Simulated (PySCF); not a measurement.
# C3H6Mg (MgMe(vinyl)) at NEVPT2(8,8)/def2-SVP

Aim: the vertical ionisation energy of C3H6Mg (MgMe(vinyl)) at NEVPT2(8,8)/def2-SVP, from 2 runs. The job is set up through a Python script.

The results are computed with PySCF 2.14.0.

2 further runs of the same task are left out: 2 set aside as unsound or not needed.

**1. Starting point**

The species is C3H6Mg (10 atoms), meant as a singlet with charge 0. SMILES: `C=[CH][Mg][CH3]`. The shape comes from GFN1-xTB, which is rough for such elements, and wasn't checked as a minimum.

Bond lengths: Mg1–C2 2.096 Å, Mg1–C6 2.100 Å, C6–C7 1.326 Å, C2–H3 1.091 Å, C2–H4 1.091 Å, C2–H5 1.092 Å, C6–H8 1.094 Å, C7–H9 1.088 Å, C7–H10 1.092 Å. Some angles: C2–Mg1–C6 177.2°, Mg1–C6–C7 123.0°, Mg1–C2–H3 111.7°, Mg1–C2–H4 112.0°, Mg1–C2–H5 109.0°, Mg1–C6–H8 121.0°, C7–C6–H8 115.9°, C6–C7–H9 123.4°, C6–C7–H10 122.3°, H3–C2–H4 108.0°.

**2. A single-point energy at NEVPT2(8,8)/def2-SVP**

The input, job.py:

```python
import numpy
from pyscf import gto, scf, mp, mcscf, mrpt

system = gto.Mole()
system.atom = [
    ('Mg', (-0.044810, -0.278040, 0.442390)),
    ('C', (-0.084850, -0.308010, 2.537360)),
    ('H', (-0.753580, 0.454770, 2.939260)),
    ('H', (0.905470, -0.148940, 2.967000)),
    ('H', (-0.445040, -1.282770, 2.872580)),
    ('C', (-0.072390, -0.327030, -1.656370)),
    ('C', (0.192660, 0.733070, -2.407760)),
    ('H', (-0.317860, -1.246690, -2.195850)),
    ('H', (0.451130, 1.707540, -1.999490)),
    ('H', (0.169260, 0.696120, -3.499120)),
]
system.charge = 0
system.verbose = 3
system.max_memory = 1860
system.basis = 'def2-svp'
system.spin = 0
system.build()

mf = scf.RHF(system)
mf.conv_tol = 1e-10
mf.kernel()
if not mf.converged:
    mf = mf.newton().run(mf.mo_coeff, mf.mo_occ)

pt = mp.MP2(scf.addons.convert_to_uhf(mf)).run()
noons, natorbs = mcscf.addons.make_natural_orbitals(pt)
print('natural occupations', numpy.round(noons[:40], 4))
cas = mcscf.CASSCF(mf, 8, 8)
cas.fix_spin_(ss=0.0)
cas.natorb = True
cas.kernel(natorbs)
e_pt2 = mrpt.NEVPT(cas).kernel()
etot = cas.e_tot + e_pt2
print('E(%s) = %.9f' % ('NEVPT2', etot))
```

On the command line:

```sh
$ OMP_NUM_THREADS=1 python job.py
```

The program printed:

```text
converged SCF energy = -316.49598260308
E(UMP2) = -316.961144765841  E_corr = -0.465162162761298
E(SCS-UMP2) = -316.963328046675  E_corr = -0.467345443594583
natural occupations [2.     1.9998 1.9998 1.9998 1.9996 1.9992 1.9992 1.9991 1.9826 1.9807
 1.9732 1.9698 1.9671 1.967  1.9643 1.9618 1.956  1.9358 0.0461 0.0291
 0.0201 0.0178 0.0176 0.0176 0.0169 0.0154 0.0142 0.0135 0.0132 0.0109
 0.0098 0.0097 0.0096 0.0076 0.007  0.006  0.0059 0.0055 0.0051 0.0038]
CASSCF energy = -316.582764463644
CASCI E = -316.582764463644  E(CI) = -12.9234509824823  S^2 = 0.0000000
Sr    (-1)',   E = -0.01721312802218
Si    (+1)',   E = -0.00115633996335
Sijrs (0)  ,   E = -0.17870488370863
Sijr  (+1) ,   E = -0.01060755507423
Srsi  (-1) ,   E = -0.07070467574442
Srs   (-2) ,   E = -0.03949788781202
Sij   (+2) ,   E = -0.00123174761511
Sir   (0)' ,   E = -0.05372418454442
Nevpt2 Energy = -0.372840402484361
E(NEVPT2) = -316.955604866
```

It took 31 s on 1 thread of Arm Neoverse V1, shared host; peak memory 0.3 GiB.

**3. The doublet cation, same level**

The input, calc.py:

```python
import numpy
from pyscf import gto, scf, mp, mcscf, mrpt

mol = gto.Mole()
mol.atom = '''
Mg    -0.084679    -0.525419     0.835996
C     -0.160343    -0.582055     4.794915
H     -1.424060     0.859391     5.554396
H      1.711090    -0.281456     5.606817
H     -0.841004    -2.424084     5.428389
C     -0.136797    -0.617997    -3.130086
C      0.364075     1.385302    -4.550007
H     -0.600668    -2.355903    -4.149555
H      0.852512     3.226783    -3.778488
H      0.319855     1.315476    -6.612378
'''
mol.charge = 1
mol.basis = 'def2-svp'
mol.unit = 'bohr'
mol.verbose = 3
mol.spin = 1
mol.max_memory = 1860
mol.build()

mf = mol.ROHF()
mf.conv_tol = 1e-10
mf.kernel()
if not mf.converged:
    mf = mf.newton().run(mf.mo_coeff, mf.mo_occ)

pt = mp.MP2(scf.addons.convert_to_uhf(mf)).run()
noons, natorbs = mcscf.addons.make_natural_orbitals(pt)
print('natural occupations', numpy.round(noons[:40], 4))
cas = mcscf.CASSCF(mf, 8, 7)
cas.fix_spin_(ss=0.75)
cas.natorb = True
cas.kernel(natorbs)
e_pt2 = mrpt.NEVPT(cas).kernel()
energy = cas.e_tot + e_pt2
print('E = %.10f Eh' % energy)
```

On the command line:

```sh
$ OMP_NUM_THREADS=1 python calc.py
```

The program printed:

```text
converged SCF energy = -316.181138377806
E(UMP2) = -316.641132438837  E_corr = -0.459994061030689
E(SCS-UMP2) = -316.64270087345  E_corr = -0.461562495644116
natural occupations [2.     1.9998 1.9998 1.9998 1.9996 1.9992 1.9992 1.9991 1.9821 1.9794
 1.9722 1.967  1.9669 1.9667 1.9618 1.9392 1.9316 1.0047 0.0492 0.0311
 0.0203 0.0178 0.0177 0.0168 0.0158 0.0135 0.0134 0.013  0.0103 0.0103
 0.0089 0.0088 0.0088 0.0066 0.0063 0.0055 0.0055 0.0053 0.0046 0.0038]
CASSCF energy = -316.281589590046
CASCI E = -316.281589590046  E(CI) = -12.0476634285739  S^2 = 0.7500000
Sr    (-1)',   E = -0.01602382595085
Si    (+1)',   E = -0.00365862576279
Sijrs (0)  ,   E = -0.16845097759622
Sijr  (+1) ,   E = -0.01764098401539
Srsi  (-1) ,   E = -0.06845859680571
Srs   (-2) ,   E = -0.03191632930029
Sij   (+2) ,   E = -0.00181979269257
Sir   (0)' ,   E = -0.05052977604280
Nevpt2 Energy = -0.358498908166614
E = -316.6400884982 Eh
```

Run time: 31 s. Hardware: 1 thread of Arm Neoverse V1, shared host; peak memory 0.3 GiB.

**4. Results**

At NEVPT2(8,8)/def2-SVP:

| quantity | value |
| --- | --- |
| singlet C3H6Mg: total energy | -316.95560 Eh |
| singlet C3H6Mg: dipole moment (Hartree–Fock density) | 0.15 D |
| singlet C3H6Mg: HOMO energy (Hartree–Fock orbitals) | -9.44 eV |
| singlet C3H6Mg: LUMO energy (Hartree–Fock orbitals) | 1.49 eV |
| singlet C3H6Mg: HOMO–LUMO gap (Hartree–Fock orbitals) | 10.93 eV |
| doublet cation: total energy | -316.64009 Eh |
| vertical ionisation energy (to the doublet cation) | 8.586 eV |

What this shows: Removing an electron at fixed nuclei costs 8.59 eV (828 kJ/mol). Mulliken charges (singlet C3H6Mg) of the mean-field density run from -0.56 on C2 to +0.91 on Mg1. Mulliken charges (doublet cation) of the mean-field density run from -0.41 on C6 to +0.93 on Mg1.
